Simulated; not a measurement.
# Sr2ZnMoF6 (element-swapped structure): how the settings move a single-point run, part 2 of 2

Question: which choices in the input matter for Sr2ZnMoF6 (element-swapped structure)?

Reference level DFT r2SCAN, plane waves, PAW, scalar-relativistic, no spin polarisation.

## 6. Changed: n_extra_bands 8, scf.algorithm direct_min

The input, input.yaml:

```yaml
crystal:
  lattice:
    - [0.0, 4.16656881, 4.16656881]
    - [4.16656881, 0.0, 4.16656881]
    - [4.16656881, 4.16656881, 0.0]
  atoms:
    - { symbol: Mo, position: [0.0, 0.0, 0.0] }
    - { symbol: Zn, position: [0.5, 0.5, 0.5] }
    - { symbol: Sr, position: [0.25, 0.25, 0.25] }
    - { symbol: Sr, position: [0.75, 0.75, 0.75] }
    - { symbol: F, position: [0.75, 0.25, 0.25] }
    - { symbol: F, position: [0.25, 0.75, 0.25] }
    - { symbol: F, position: [0.25, 0.75, 0.75] }
    - { symbol: F, position: [0.75, 0.25, 0.75] }
    - { symbol: F, position: [0.25, 0.25, 0.75] }
    - { symbol: F, position: [0.75, 0.75, 0.25] }
  symmetry: { tolerance: 0.0003 }
kpoints:
  mp_grid: { grid: [4, 4, 4], shift: [0, 0, 0] }
magnetization:
  spin_polarized: false
scf:
  occupations: { method: fermi_dirac }
  n_extra_bands: 8
  algorithm: direct_min
hamiltonian:
  pseudopotentials: { kind: paw }
  xc: r2scan
basis:
  ecutwfc: 500
output:
  forces: true
  stress: true
  eigenvalues: true
```

On the command line:

```bash
dft run input.yaml --threads 1 --pin off --max-ram 2560MiB --backend cpu --events-out ev --progress --plain --runs-dir out
```

What it wrote, cut to the lines that bear on the results:

```text
Warning: RAYON_NUM_THREADS=1 ignored (pool sized by the plan → 1); use --threads N
scf.n_extra_bands = 8 over 44 filled bands (N_el = 88.0): the run solves 52 bands
[...]
Pseudopotentials: kind: paw
Pseudopotential: Mo, paw, valence charge 14, recommended cutoff 500 eV (meta_gga), Mo.paw
Pseudopotential: Zn, paw, valence charge 12, recommended cutoff 500 eV (meta_gga), Zn.paw
Pseudopotential: Sr, paw, valence charge 10, recommended cutoff 500 eV (meta_gga), Sr.paw
Pseudopotential: F, paw, valence charge 7, recommended cutoff 500 eV (meta_gga), F.paw
Functional definition: r2SCAN
[...]
Crystal: 10 atoms, lattice volume = 144.666 Å³
Basis set: ecut = 500 eV, 3695 PW (Γ), exchange–correlation on 180×180×180 points (64 copies of the dense FFT grid, shifted against one another)
Bands: 52, of which v1, the nominal top of the filled ones, is band 44 counted from 1 (43 counted from 0)
[...]
Free energy (F): -20266.497208 eV
[...]
E sigma→0 (E₀):  -20266.310363 eV
Entropy (-TS):   -0.373690 eV (-37.369 meV/atom)
Fermi energy:    12.050697 eV
[...]
--- Forces (eV/Å), atoms counted from 1 ---
  atom   1  Mo    -0.00000000     0.00000000    -0.00000000
  atom   2  Zn     0.00000000    -0.00000000    -0.00000000
  atom   3  Sr     0.00000000    -0.00000000     0.00000000
  atom   4  Sr     0.00000000    -0.00000000     0.00000000
  atom   5  F      1.20752762     0.00000000     0.00000000
  atom   6  F     -0.00000000     1.20752762    -0.00000000
  atom   7  F     -1.20752762    -0.00000000    -0.00000000
  atom   8  F      0.00000000    -1.20752762     0.00000000
[...]
--- Stress (GPa, compression-positive) ---
        9.078748       0.000000      -0.000000
        0.000000       9.078748       0.000000
       -0.000000       0.000000       9.078748
  P = ⅓ Tr σ = 9.0787 GPa (90.787 kbar)
--- Band table (eV; the first three rows and the last of 8) ---
[...]
```

Run time: 56 s. Hardware: 1 thread of Arm Neoverse V1, shared host; peak memory 0.83 GiB.

The changed band count and solver doesn't alter the result here (within 0.5 meV/atom). Cost: 7 SCF cycles against 10, 56 s against 14 s.

## 7. Side by side

This closing draws on all 2 parts.

```tsv
run	ending	energy change	pressure (GPa)	gap (eV)	force (eV/Å)	cycles	time
reference	converged	0	9.1	0.00	1.21	10	14 s
1: occupations.method methfessel_paxton, occupations.width 0.15, xc_grid 3	converged	+6.3 meV/atom (σ→0)	8.6	0.00	1.34	10	15 s
2: occupations.method tetrahedron	converged	+5.8 meV/atom (σ→0)	8.6	0.00	1.37	22	24 s
3: ecutwfc 350 eV	converged	+59.4 meV/atom	9.1	0.00	1.21	10	9.4 s
4: n_extra_bands 8, scf.algorithm direct_min	converged	0.0 meV/atom	9.1	0.00	1.21	7	56 s
```

Times don't compare one to one where runs were asked for different outputs or read a saved state (see the inputs); cycles may leave out searches for a lower state.

Residual by cycle in the longest SCF loop of each run; runs are numbered as in the table. The quantity is the density residual dr2, in eV.

```tsv
cycle	reference	run 1	run 2	run 3	run 4
1	0.253	0.172	0.148	0.218	0.236
3	0.0261	0.114	0.0835	0.0337	0.0272
5	6.7e-4	7.0e-4	9.4e-4	8.3e-4	3.2e-6
7	5.8e-5	2.6e-5	4.8e-5	3.0e-5	7.1e-9
9	2.3e-7	1.2e-7	5.3e-7	4.6e-7	-
11	-	-	5.0e-7	-	-
12	-	-	2.9e-7	-	-
14	-	-	1.4e-7	-	-
16	-	-	2.0e-6	-	-
18	-	-	1.8e-6	-	-
20	-	-	1.4e-6	-	-
22	-	-	5.8e-8	-	-
```

Run 3 ran under the cutoff that the potentials recommend, as the log warns, so basis error is mixed into its values. The reference has no spin polarisation; with Mo present, a magnetic state may lie lower.

The reference is no final answer either: its mesh is coarse for a cell with so small a gap or none; the structure is made up and not relaxed.
